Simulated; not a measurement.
Run this with the program's Python interface and show what comes out.

Contents of `gah3os2.xyz`:
```text
7

O    -1.78550    0.01910   -0.10960
Ga   -0.29040   -1.04530    0.37180
S     0.78740   -0.61520    1.66760
S     1.00310   -0.79480   -1.66370
H    -1.54180    1.00270   -0.18300
H     0.88380    0.77100    1.37290
H    -1.68550    0.01910   -0.10960
```

`run_scan.py`:
```python
import dft as az
import numpy as np

BASIS = 'def2-SVP'
XC = 'pbe'
DISPERSION = 'd3bj'


def main() -> None:
    geometry = az.Crystal.molecule_from_extxyz('gah3os2.xyz')

    symbols = [site.symbol for site in geometry.cartesian_sites]
    start = np.array([site.position_ang for site in geometry.cartesian_sites])
    axis = (start[2] - start[1]) / np.linalg.norm(start[2] - start[1])
    moving = [2, 5]
    lengths, energies = [1.531, 1.6, 1.67, 1.739, 1.809, 1.879, 1.948, 2.053], []
    for length in lengths:
        xyz = start.copy()
        xyz[moving] += (length - np.linalg.norm(start[2] - start[1])) * axis
        point = az.Crystal.molecule()
        for symbol, xyz in zip(symbols, xyz):
            point = point.atom(symbol, xyz.tolist())
        calc = (
            point.calculation()
            .basis(gaussian=BASIS)
            .functional(XC, dispersion=DISPERSION)
        )
        data = calc.run(threads=1).report
        energies.append(data['free_energy_ev'])
        print(f'r = {length:6.3f} A  E = {energies[-1]:.5f} eV  <S^2> = {abs(data["mean_field"]["state"]["spin_squared"]):.3f}')

    fit = np.polynomial.Polynomial.fit(lengths, np.array(energies) - min(energies), 4).convert()
    roots = [r.real for r in fit.deriv().roots() if abs(r.imag) < 1e-9 and fit.deriv(2)(r.real) > 0]
    r_e = min(roots, key=lambda r: abs(r - lengths[int(np.argmin(energies))]))
    print(f'minimum of the fit at {r_e:.4f} A, force constant {fit.deriv(2)(r_e):.2f} eV/A^2')


if __name__ == '__main__':
    main()
```

`python run_scan.py` gives:
```text
r =  1.531 A  E = -75398.14900 eV  <S^2> = 0.000
r =  1.600 A  E = -75400.86859 eV  <S^2> = 0.000
r =  1.670 A  E = -75402.93576 eV  <S^2> = 0.000
r =  1.739 A  E = -75404.44827 eV  <S^2> = 0.000
r =  1.809 A  E = -75405.57458 eV  <S^2> = 0.000
r =  1.879 A  E = -75406.38755 eV  <S^2> = 0.000
r =  1.948 A  E = -75406.95586 eV  <S^2> = 0.000
r =  2.053 A  E = -75407.49849 eV  <S^2> = 0.000
minimum of the fit at 2.1637 A, force constant 35.41 eV/A^2
```

Reading the output:
- The input holds a mistake (two atoms almost overlap), so what it prints is no property of GaH3OS2.
- The rest of the molecule is held rigid at a force-field or estimated start geometry, and the basis set is modest; single-reference methods fail as a bond breaks.
- The orbitals are restricted, so S² is zero by construction.
- Toward dissociation an unrestricted state can lie under the restricted one, by tenths of an eV for polar bonds under a functional and by 1 to 2 eV or more for others.
- Wall time of the script: 31 s on 1 thread of Arm Neoverse V2, with other jobs on the host, peak memory 0.21 GiB.

(Lines on the test bed's own set-up are left out of the output.)
